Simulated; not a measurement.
# CsGeBr3: the cost of one run

Program: an electronic-structure code. Level of theory: reference: DFT PBE, plane waves, PAW, scalar-relativistic, no spin polarisation. These are calculated values, not measurements.

## (1) Starting point

The structure is monoclinic, space group P2_1/m (No. 11). The conventional cell has a = 5.895 Å, b = 7.055 Å, c = 8.119 Å, α = 90.00°, β = 106.34°, γ = 90.00°. Ge (site symmetry m) has 3 Br at 2.34 to 2.36 Å as nearest neighbours. Around Br (site symmetry m) lie 1 Ge at 2.36 Å. Br (site symmetry 1) has 1 Ge at 2.34 Å as nearest neighbours. Cs (site symmetry m) is surrounded by 9 Br at 3.44 to 3.79 Å.

Structure file:

```cif
data_structure
_symmetry_space_group_name_H-M 'P2_1/m'
_symmetry_Int_Tables_number 11
_cell_length_a 5.8952
_cell_length_b 7.0549
_cell_length_c 8.1191
_cell_angle_alpha 90.000
_cell_angle_beta 106.340
_cell_angle_gamma 90.000
_cell_volume 324.04
loop_
_atom_site_label
_atom_site_type_symbol
_atom_site_symmetry_multiplicity
_atom_site_Wyckoff_symbol
_atom_site_fract_x
_atom_site_fract_y
_atom_site_fract_z
_atom_site_occupancy
Ge1 Ge 2 e 0.92620 0.75000 0.87950 1
Br1 Br 2 e 0.32390 0.75000 0.87440 1
Br2 Br 4 f 0.81220 0.99380 0.67670 1
Cs1 Cs 2 e 0.67430 0.75000 0.29430 1
```

## (2) Reference

input.yaml

```yaml
crystal:
  lattice:
    - [8.11912, 0.0, 0.0]
    - [0.0, 7.054934, 0.0]
    - [-1.658535, 0.0, 5.657089]
  atoms:
    - { symbol: Ge, position: [0.1205, 0.25, 0.0738] }
    - { symbol: Ge, position: [0.8795, 0.75, 0.9262] }
    - { symbol: Br, position: [0.1256, 0.25, 0.6761] }
    - { symbol: Br, position: [0.8744, 0.75, 0.3239] }
    - { symbol: Br, position: [0.3233, 0.0062, 0.1878] }
    - { symbol: Br, position: [0.6767, 0.5062, 0.8122] }
    - { symbol: Br, position: [0.6767, 0.9938, 0.8122] }
    - { symbol: Br, position: [0.3233, 0.4938, 0.1878] }
    - { symbol: Cs, position: [0.7057, 0.25, 0.3257] }
    - { symbol: Cs, position: [0.2943, 0.75, 0.6743] }
  symmetry: { tolerance: 0.0003 }
kpoints:
  mp_grid: { grid: [3, 3, 3], shift: [0, 0, 0] }
magnetization:
  spin_polarized: false
scf:
  occupations: { method: cold, width: 0.0307 }
hamiltonian:
  pseudopotentials: { kind: paw }
  xc: pbe
basis:
  ecutwfc: 420
output:
  forces: true
  stress: true
  eigenvalues: true
```

On the command line:

```console
$ dft run input.yaml --threads 1 --pin off --max-ram 2560MiB --backend cpu --events-out ev --progress --plain --runs-dir out
```

What time and memory should one allow on 1 thread of an x86-64 CPU, shared host?

About 9.5 s, with a peak of 0.62 GiB.
